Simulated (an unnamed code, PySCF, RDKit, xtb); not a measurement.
**Which structure has the formula C2STe?**

Only the formula C2STe is given. Aim: find the structure of lowest free energy at 400 K, then its properties.

Plan: many cheap relaxations first (GFN2-xTB), then density-functional screening, relaxation at r2SCAN-D4/def2-SVP, vibrations and a final energy. The numbers are computed, not measured.

3 further runs of the same task are left out: 3 set aside as unsound or not needed.

## (1) Candidates

All bonding patterns within simple valence rules are listed by program: one Lewis structure each, at most two rings and one unusual centre or charged pair. O–O, O–halogen and N–halogen bonds and N–N–N chains are not drawn. That gives 3 candidates.

```
label        SMILES     spin
 c177    S=C=C=[Te]  singlet
 c763  [C]=C1S[Te]1  singlet
 c948  [C]=C1S[Te]1  triplet
```

Candidates are built by distance geometry, with a force field where one applies, in up to four conformers (letters a to d). 6 starts with atoms placed at random are added, to find patterns that the rules miss.

## (2) Cheap relaxation of all starts

All 9 starts are relaxed the same way. One of them, c700 (atoms placed at random), in full:

Contents of start.xyz:

```xyz
4
c700
C     -0.275980     0.133720    -0.647800
C     -0.534510    -0.344520     1.519980
S      1.470240    -0.845330    -0.789790
Te     0.841010     0.691120     0.785150
```

Launch:

```console
$ xtb start.xyz --gfn 2 --opt
```

The log of the run, shortened:

```text
* xtb version 6.7.1
[...]
          :  # basis functions                  28          :
[...]
          :  # electrons                        20          :
[...]
          :  Hamiltonian                  GFN2-xTB          :
[...]
          :  net charge                          0          :
          :  unpaired electrons                  0          :
[...]
   *** convergence criteria satisfied after 24 iterations ***
[...]
   *** GEOMETRY OPTIMIZATION CONVERGED AFTER 17 ITERATIONS ***
[...]
   *** convergence criteria satisfied after 3 iterations ***
[...]
         ::                     SUMMARY                     ::
         :::::::::::::::::::::::::::::::::::::::::::::::::::::
         :: total energy             -10.458756368829 Eh    ::
         :: gradient norm              0.001091443379 Eh/a0 ::
         :: HOMO-LUMO gap              1.894893720245 eV    ::
         ::.................................................::
         :: SCC energy               -10.554164624521 Eh    ::
         :: -> isotropic ES           -0.000490512538 Eh    ::
         :: -> anisotropic ES          0.002019160177 Eh    ::
         :: -> anisotropic XC          0.003892344633 Eh    ::
         :: -> dispersion             -0.003872721904 Eh    ::
         :: repulsion energy           0.095408255692 Eh    ::
         :: add. restraining           0.000000000000 Eh    ::
         :: total charge               0.000000000000 e     ::
         :::::::::::::::::::::::::::::::::::::::::::::::::::::
[...]
        10        2.0000           -0.3987669             -10.8510 (HOMO)
        11                         -0.3291308              -8.9561 (LUMO)
[...]
     #   Z          covCN         q      C6AA      α(0)
     1   6 C        2.820     0.061    26.615     8.453
     2   6 C        1.765    -0.178    36.413     9.757
     3  16 S        1.872    -0.053   143.228    20.143
     4  52 Te       2.530     0.169   408.143    37.338
[...]
     #   Z sym  total        # sym  WBO       # sym  WBO       # sym  WBO
 ---------------------------------------------------------------------------
     1   6 C    3.807 --     2 C    2.135     3 S    1.134     4 Te   0.538
     2   6 C    3.006 --     1 C    2.135     4 Te   0.673     3 S    0.198
     3  16 S    2.340 --     1 C    1.134     4 Te   1.009     2 C    0.198
     4  52 Te   2.220 --     3 S    1.009     2 C    0.673     1 C    0.538
 ---------------------------------------------------------------------------
[...]
molecular dipole:
                 x           y           z       tot (Debye)
 q only:        0.565       0.322       0.090
   full:        0.973       0.339      -0.150       2.646
molecular quadrupole (traceless):
[...]
          | TOTAL ENERGY              -10.458756368829 Eh   |
          | GRADIENT NORM               0.001091443379 Eh/α |
          | HOMO-LUMO GAP               1.894893720245 eV   |
           -------------------------------------------------
[...]
```

## (3) What the search left

9 of the 9 relaxations converged; 5 ended on a minimum already found. 4 distinct structures remain:

```
label             start           SMILES after     spin  energy (kcal/mol)           note
c177a             drawn             S=C=C=[Te]  singlet                0.0               
 c129  random and drawn    [C]1[C]2[S][Te]12 ‡  singlet               29.6               
 c007            random  [C]12[C]3[S]1[Te]23 ‡  singlet               41.8               
c948a             drawn          [C]#C[S]=[Te]  triplet               49.9  bonds changed
```

‡ marks the bonded skeleton alone, with all bonds drawn single: no Lewis structure was assigned that passes a check against the bond lengths.

GFN2-xTB has no spin polarisation, so it can't rank spin states and is rough for open shells.

## (4) Screening with a density functional

A choice of the minima (the low ones first, few conformers of a pattern, up to a cap) and the lowest that fell apart get a single point at r2SCAN-D4/def2-SVP on the tight-binding geometry, and one at HF/STO-3G for comparison. The lowest singlets are also tried as triplets at the same geometry (label ending in t). The first, c177a:

Contents of input.yaml:

```yaml
crystal:
  periodic: [false, false, false]
  atoms:
    - {symbol: C, position_ang: [0.542144, -0.778716, 0.583352]}
    - {symbol: C, position_ang: [0.585200, 0.466526, 0.564811]}
    - {symbol: S, position_ang: [0.486020, -2.370001, 0.611271]}
    - {symbol: Te, position_ang: [0.656465, 2.418363, 0.540374]}
basis:
  gaussian:
    orbitals: def2-SVP
scf:
  lower_state_search: off
hamiltonian:
  xc: r2scan
  dispersion: d4
```

Launch:

```console
$ dft run input.yaml --threads 1 --pin off --max-ram 2610MiB --events-out events.jsonl --progress --plain --runs-dir runs
```

The log of the run, shortened:

```text
Warning: RAYON_NUM_THREADS=1 ignored (pool sized by the plan → 1); use --threads N
Functional definition: r2SCAN
  name "r2SCAN"
[...]
841 factors; their error is unknown
[...]
mean field -20195.51155156 eV, -742.1713605106 hartree, gradient 2.8e-6 eV, S^2 0.000000; 0 other end points of the search recorded, 0 dependent functions left out
reference -20195.51155822 eV, -742.1713607553 hartree; 26, 26 occupied and 46, 46 virtual orbitals, 841 factors
Total energy: -20195.54020205 eV, -742.1724133964 hartree
Checks for a lower state left out: stability, starts, cluster_reference, orbital_swaps, neighbouring_geometries, increment
```

Run time: 30 s. Hardware: 1 thread of Intel Xeon at 2.50GHz (Skylake/Cascade Lake), shared host.

Relative energies in kcal/mol, each column from its lowest structure that stays in one piece:

```
 label                 SMILES     spin  GFN2-xTB  HF/STO-3G  r2SCAN-D4/def2-SVP
c177at             S=C=C=[Te]  triplet         –          –                 0.0
 c177a             S=C=C=[Te]  singlet       0.0        0.0                16.6
  c129    [C]1[C]2[S][Te]12 ‡  singlet      29.6       29.9                59.7
 c948a          [C]#C[S]=[Te]  triplet      49.9        9.0                73.5
  c007  [C]12[C]3[S]1[Te]23 ‡  singlet      41.8       66.6                84.1
 c129t    [C]1[C]2[S][Te]12 ‡  triplet         –          –                92.0
 c007t  [C]12[C]3[S]1[Te]23 ‡  triplet         –          –               122.2
```

‡ marks the bonded skeleton alone, with all bonds drawn single: no Lewis structure was assigned that passes a check against the bond lengths.

## (5) Relaxing the best candidates

3 candidates are relaxed at r2SCAN-D4/def2-SVP (chosen among the lowest in one piece, with other spins of them). The first, c177at:

input.yaml, as its differences from that of step 4:

```diff
@@ -1 +1,4 @@
+basis:
+  gaussian:
+    orbitals: def2-SVP
 crystal:
@@ -7,7 +10,7 @@
     - {symbol: Te, position_ang: [0.656465, 2.418363, 0.540374]}
-basis:
-  gaussian:
-    orbitals: def2-SVP
-scf:
-  lower_state_search: off
+relax:
+  f_tol: 0.003
+magnetization:
+  spin_polarized: true
+  initial_magnetization: 2
 hamiltonian:
```

Launch:

```console
$ dft run input.yaml --threads 1 --pin off --max-ram 2610MiB --events-out events.jsonl --progress --plain --runs-dir runs
```

The log of the run, shortened:

```text
Warning: RAYON_NUM_THREADS=1 ignored (pool sized by the plan → 1); use --threads N
[...]
Functional definition: r2SCAN
  name "r2SCAN"
[...]
841 factors; their error is unknown
[...]
mean field -20196.23027701 eV, -742.1977731834 hartree, gradient 5.0e-5 eV, S^2 2.008814; 0 other end points of the search recorded, 0 dependent functions left out
[...]
reference -20196.23028487 eV, -742.1977734725 hartree; 27, 25 occupied and 45, 47 virtual orbitals, 841 factors
relax step   1: F+E_penalty+E_count = -20196.25892083 eV  Δ(F+E_penalty+E_count) = +0.000e0 eV  max|allowed force component| = 2.749e0 eV/Å  Δτ_max = 0.0000 Å  (34 SCF iters, accepted)
[...]
relax step   4: F+E_penalty+E_count = -20196.29862777 eV  Δ(F+E_penalty+E_count) = -1.270e-4 eV  max|allowed force component| = 5.125e-3 eV/Å  Δτ_max = 0.0018 Å  (32 SCF iters, accepted)
[...]
relax step   5: F+E_penalty+E_count = -20196.29863241 eV  Δ(F+E_penalty+E_count) = -4.634e-6 eV  max|allowed force component| = 9.953e-5 eV/Å  Δτ_max = 0.0010 Å  (31 SCF iters, accepted)
841 factors; their error is unknown
[...]
mean field -20196.27001274 eV, -742.1992334448 hartree, gradient 1.5e-5 eV, S^2 2.008623; 1 other end points of the search recorded, 0 dependent functions left out
[...]
reference -20196.27002061 eV, -742.1992337339 hartree; 27, 25 occupied and 45, 47 virtual orbitals, 841 factors
Total energy: -20196.29864027 eV, -742.2002854872 hartree
Atom 0 at     0.541651    -0.791587     0.585602 Å, force    -0.000000     0.000034     0.000096 eV/Å
Atom 1 at     0.586989     0.484480     0.566741 Å, force     0.000051    -0.000005     0.000088 eV/Å
Atom 2 at     0.485410    -2.374697     0.609063 Å, force    -0.000021    -0.000041    -0.000100 eV/Å
Atom 3 at     0.655779     2.417976     0.538402 Å, force    -0.000030     0.000011    -0.000084 eV/Å
Dipole moment:     0.011415     0.320758    -0.004692 e Å
```

Run time: 68 s. Hardware: 1 thread of Intel Xeon at 2.50GHz (Skylake/Cascade Lake), shared host.

Energy change by step (eV): 0.0000, -0.0379, -0.0396, -0.0397, -0.0397.

After the run. Bond lengths: C1–C2 1.277 Å, C1–S3 1.584 Å, C2–Te4 1.935 Å. Angles: C1–C2–Te4 180.0°, C2–C1–S3 180.0°.

## (6) The relaxed candidates

```
 label     spin  r2SCAN-D4/def2-SVP (kcal/mol)  r2SCAN-D4/def2-SVP, relaxed (kcal/mol)  time
c177at  triplet                            0.0                                     0.0  68 s
 c177a  singlet                           16.6                                    16.5  81 s
  c129  singlet                           59.7                                    58.8  31 s
```

c177at: Bond lengths: C1–C2 1.277 Å, C1–S3 1.584 Å, C2–Te4 1.935 Å. Angles: C1–C2–Te4 180.0°, C2–C1–S3 180.0°.

c177a: Bond lengths: C1–C2 1.280 Å, C1–S3 1.585 Å, C2–Te4 1.936 Å. Angles: C1–C2–Te4 180.0°, C2–C1–S3 180.0°.

c129: Bond lengths: C1–C2 1.288 Å, C2–S3 1.696 Å, C1–Te4 2.285 Å, C2–Te4 2.227 Å, S3–Te4 2.571 Å. Angles: C1–C2–S3 156.5°, C1–C2–Te4 75.9°, S3–C2–Te4 80.6°, C2–C1–Te4 71.0°, C2–S3–Te4 58.8°, C1–Te4–C2 33.1°, C1–Te4–S3 73.7°, C2–Te4–S3 40.6°.

## (7) Are they minima? Harmonic frequencies

The lowest few in one piece go on as finalists. Harmonic vibrations at r2SCAN-D4/def2-SVP test each finalist and give the zero-point energy and the thermal terms. The first, c177at:

Contents of input.yaml:

```yaml
crystal:
  periodic: [false, false, false]
  atoms:
    - symbol: C
      position_ang: [0.000000, 0.000000, -0.726167]
    - symbol: C
      position_ang: [0.000000, 0.000000, 0.550845]
    - symbol: S
      position_ang: [0.000000, 0.000000, -2.310449]
    - symbol: Te
      position_ang: [0.000000, 0.000000, 2.485771]
basis:
  gaussian: {orbitals: def2-SVP}
magnetization: {spin_polarized: true, initial_magnetization: 2}
hamiltonian: {xc: {name: r2SCAN}, dispersion: d4}
scf: {lower_state_search: off}
phonons: {}
```

Launch:

```console
$ dft run input.yaml --threads 1 --pin off --max-ram 2610MiB --events-out events.jsonl --progress --plain --runs-dir runs
```

The log of the run, shortened:

```text
Warning: RAYON_NUM_THREADS=1 ignored (pool sized by the plan → 1); use --threads N
Functional definition: r2SCAN
  name "r2SCAN"
[...]
841 factors; their error is unknown
[...]
mean field -20196.27001276 eV, -742.1992334453 hartree, gradient 2.6e-6 eV, S^2 2.008623; 0 other end points of the search recorded, 0 dependent functions left out
[...]
reference -20196.27002062 eV, -742.1992337344 hartree; 27, 25 occupied and 45, 47 virtual orbitals, 841 factors
[...]
841 factors; their error is unknown
[...]
mean field -20196.26999701 eV, -742.1992328668 hartree, gradient 2.2e-6 eV, S^2 2.008623; 0 other end points of the search recorded, 0 dependent functions left out
[...]
reference -20196.27000488 eV, -742.1992331560 hartree; 27, 25 occupied and 45, 47 virtual orbitals, 841 factors
[...]
841 factors; their error is unknown
[...]
841 factors; their error is unknown
mean field -20196.26991910 eV, -742.1992300036 hartree, gradient 1.5e-6 eV, S^2 2.008626; 0 other end points of the search recorded, 0 dependent functions left out
[...]
reference -20196.26992697 eV, -742.1992302927 hartree; 27, 25 occupied and 45, 47 virtual orbitals, 841 factors
Total energy: -20196.29864029 eV, -742.2002854877 hartree
Atom 0 at     0.000000     0.000000    -0.726167 Å, force    -0.000000     0.000000     0.000051 eV/Å
Atom 1 at     0.000000     0.000000     0.550845 Å, force     0.000000     0.000000    -0.000002 eV/Å
Atom 2 at     0.000000     0.000000    -2.310449 Å, force    -0.000000    -0.000000    -0.000060 eV/Å
Atom 3 at     0.000000     0.000000     2.485771 Å, force    -0.000000    -0.000000     0.000011 eV/Å
Dipole moment:     0.000000     0.000000     0.320995 e Å
Vibrations: 130.49 130.49 364.07 409.38 409.38 1045.95 1940.32 cm⁻¹, zero-point energy 0.274630 eV
Checks for a lower state left out: stability, starts, cluster_reference, orbital_swaps, neighbouring_geometries, increment
```

Run time: 2.6 min. Hardware: 1 thread of Intel Xeon at 2.50GHz (Skylake/Cascade Lake), shared host.

## (8) Thermal terms of the finalists

At 400 K and 1 atm, ideal gas, rigid rotor and harmonic oscillator:

```
 label               SMILES     spin  point group  lowest mode (cm⁻¹)  zero-point (kcal/mol)  G − E (kcal/mol)
c177at           S=C=C=[Te]  triplet          C∞v                 130                    6.3             -19.4
 c177a           S=C=C=[Te]  singlet          C∞v                 118                    6.3             -18.6
  c129  [C]1[C]2[S][Te]12 ‡  singlet           Cs                 216                    5.6             -20.7
```

‡ marks the bonded skeleton alone, with all bonds drawn single: no Lewis structure was assigned that passes a check against the bond lengths.

## (9) The final energy

Single points at CCSD(T)/def2-TZVPP on the refined geometries decide the order.

c177at, CCSD(T)/def2-TZVPP:

Contents of input.yaml:

```yaml
crystal:
  periodic: [false, false, false]
  atoms:
    - {symbol: C, position_ang: [0.000000, 0.000000, -0.726167]}
    - {symbol: C, position_ang: [0.000000, 0.000000, 0.550845]}
    - {symbol: S, position_ang: [0.000000, 0.000000, -2.310449]}
    - {symbol: Te, position_ang: [0.000000, 0.000000, 2.485771]}
basis:
  gaussian:
    orbitals: def2-TZVPP
scf:
  omitted_lower_state_checks: [cluster_reference]
magnetization:
  spin_polarized: true
  initial_magnetization: 2
correlation:
  method: ccsd_t
  frozen_orbitals: {S: 5, C: 1, Te: 4}
```

Launch:

```console
$ dft run input.yaml --threads 1 --pin off --max-ram 2610MiB --events-out events.jsonl --progress --plain --runs-dir runs
```

The log of the run, shortened:

```text
Warning: RAYON_NUM_THREADS=1 ignored (pool sized by the plan → 1); use --threads N
Functional definition: HF
  name "HF"
[...]
1117 factors; integrals over basis functions are off by at most 1.2e-3 eV
[...]
mean field -20142.72867578 eV, -740.2316256032 hartree, gradient 6.4e-6 eV, S^2 2.142143; 5 other end points of the search recorded, 0 dependent functions left out
11 core orbitals not correlated: weight in the atoms' cores, before any rotation towards them, 1.000 or more for the frozen orbitals, at most 0.000 for the correlated occupied ones
reference -20142.72867578 eV, -740.2316256032 hartree; 16, 14 occupied and 127, 129 virtual orbitals, 1117 factors
second order -24.03221835 eV of doubles, -0.00000000 eV of singles
cycle   1  -22.98899553 eV  change     1.0e0 eV  update   1.6e-1
[...]
cycle  15  -24.02193420 eV  change    3.1e-5 eV  update   1.9e-5
perturbative correction -1.20065662 eV, -0.0441233168 hartree
Total energy: -20167.95126659 eV, -741.1585387189 hartree
Checks for a lower state left out: cluster_reference
```

Run time: 3.2 min. Hardware: 1 thread of Intel Xeon at 2.50GHz (Skylake/Cascade Lake), shared host; peak memory 1.7 GiB.

## (10) c177a at CCSD(T)/def2-TZVPP

Contents of input.yaml:

```yaml
basis:
  gaussian: {orbitals: def2-TZVPP}
crystal:
  periodic: [false, false, false]
  atoms:
    - symbol: C
      position_ang: [0.000000, 0.000000, -0.727618]
    - symbol: C
      position_ang: [0.000000, 0.000000, 0.552031]
    - symbol: S
      position_ang: [0.000000, 0.000000, -2.312848]
    - symbol: Te
      position_ang: [0.000000, 0.000000, 2.488435]
magnetization: {spin_polarized: false, initial_magnetization: 0}
correlation: {method: ccsd_t, frozen_orbitals: {S: 5, C: 1, Te: 4}}
```

Launch:

```console
$ dft run input.yaml --threads 1 --pin off --max-ram 2610MiB --events-out events.jsonl --progress --plain --runs-dir runs
```

The log of the run, shortened:

```text
Warning: RAYON_NUM_THREADS=1 ignored (pool sized by the plan → 1); use --threads N
Functional definition: HF
  name "HF"
[...]
1117 factors; integrals over basis functions are off by at most 1.2e-3 eV
[...]
mean field -20141.57632367 eV, -740.1892774440 hartree, gradient 3.0e-6 eV, S^2 0.000000; 6 other end points of the search recorded, 0 dependent functions left out; unrestricted orbitals would lower it
determinant -20141.57632367 eV, -740.1892774440 hartree, with singles and doubles -20166.48134577 eV, -741.1045201251 hartree
determinant -20130.75208633 eV, -739.7914940589 hartree, with singles and doubles -20156.28452890 eV, -740.7297940169 hartree
unrestricted determinant -20142.75036169 eV, -740.2324225454 hartree, S^2 1.2863
11 core orbitals not correlated: weight in the atoms' cores, before any rotation towards them, 1.000 or more for the frozen orbitals, at most 0.000 for the correlated occupied ones
reference -20141.57632367 eV, -740.1892774440 hartree; 15, 15 occupied and 128, 128 virtual orbitals, 1117 factors
second order -25.38949605 eV of doubles, -0.00000000 eV of singles
cycle   1  -24.77279454 eV  change   -7.6e-1 eV  update   2.2e-2
[...]
cycle   9  -24.81260390 eV  change   -1.6e-5 eV  update   1.9e-5
perturbative correction -1.34129517 eV, -0.0492916883 hartree
Total energy: -20167.73022274 eV, -741.1504155072 hartree
```

Run time: 1.7 min. Hardware: 1 thread of Intel Xeon at 2.50GHz (Skylake/Cascade Lake), shared host; peak memory 0.79 GiB.

For c177a the log finds that unrestricted Hartree-Fock orbitals lie lower, a sign to watch the closed-shell reference there.

## (11) The ranking

Energies in kcal/mol from c177at; G adds the thermal terms to the CCSD(T)/def2-TZVPP energy. The columns left of the relaxed level are at the tight-binding geometries.

```
 label               SMILES     spin  r2SCAN-D4/def2-SVP  r2SCAN-D4/def2-SVP, relaxed  HF/def2-TZVPP  MP2/def2-TZVPP  CCSD(T)/def2-TZVPP     G  share at equilibrium     T1
c177at           S=C=C=[Te]  triplet                 0.0                          0.0            0.0             0.0                 0.0   0.0                99.9 %  0.042
 c177a           S=C=C=[Te]  singlet                16.6                         16.5           26.6            -4.7                 5.1   5.9                 0.1 %  0.017
  c129  [C]1[C]2[S][Te]12 ‡  singlet                59.7                         58.8           52.5            26.9                37.3  36.0               < 0.1 %  0.017
```

‡ marks the bonded skeleton alone, with all bonds drawn single: no Lewis structure was assigned that passes a check against the bond lengths.

Lowest found: c177at, `S=C=C=[Te]`, a triplet of point group C∞v. Bond lengths: C1–C2 1.277 Å, C1–S3 1.584 Å, C2–Te4 1.935 Å. Angles: C1–C2–Te4 180.0°, C2–C1–S3 180.0°.

```xyz
4

C     0.0000    0.0000   -0.7262
C     0.0000    0.0000    0.5508
S     0.0000    0.0000   -2.3104
Te    0.0000    0.0000    2.4858
```

## (12) Density, orbitals and dipole (PBE0/def2-TZVPD)

Contents of input.yaml:

```yaml
crystal:
  periodic: [false, false, false]
  atoms:
    - {symbol: C, position_ang: [0.000000, 0.000000, -0.726167]}
    - {symbol: C, position_ang: [0.000000, 0.000000, 0.550845]}
    - {symbol: S, position_ang: [0.000000, 0.000000, -2.310449]}
    - {symbol: Te, position_ang: [0.000000, 0.000000, 2.485771]}
basis:
  gaussian:
    orbitals: def2-TZVPD
output: {forces: true, orbitals: {seedname: orbitals}}
magnetization:
  spin_polarized: true
  initial_magnetization: 2
hamiltonian:
  xc: pbe0
```

Launch:

```console
$ dft run input.yaml --threads 1 --pin off --max-ram 2610MiB --events-out events.jsonl --progress --plain --runs-dir runs
```

The log of the run, shortened:

```text
Warning: RAYON_NUM_THREADS=1 ignored (pool sized by the plan → 1); use --threads N
Functional definition: PBE0
  name "PBE0"
[...]
1140 factors; their error is unknown
[...]
mean field -20195.49733153 eV, -742.1708379341 hartree, gradient 4.0e-5 eV, S^2 2.021293; 1 other end points of the search recorded, 0 dependent functions left out
[...]
reference -20195.49737153 eV, -742.1708394040 hartree; 27, 25 occupied and 152, 154 virtual orbitals, 1140 factors
Total energy: -20195.49737153 eV, -742.1708394040 hartree
Atom 0 at     0.000000     0.000000    -0.726167 Å, force    -0.000000     0.000000     0.258288 eV/Å
Atom 1 at     0.000000     0.000000     0.550845 Å, force     0.000000    -0.000000    -0.229493 eV/Å
Atom 2 at     0.000000     0.000000    -2.310449 Å, force    -0.000000    -0.000000     0.671982 eV/Å
Atom 3 at     0.000000     0.000000     2.485771 Å, force    -0.000000     0.000000    -0.700777 eV/Å
Dipole moment:    -0.000000    -0.000000     0.342467 e Å
```

Run time: 36 s. Hardware: 1 thread of Intel Xeon at 2.50GHz (Skylake/Cascade Lake), shared host.

[end of part 1 of 2]
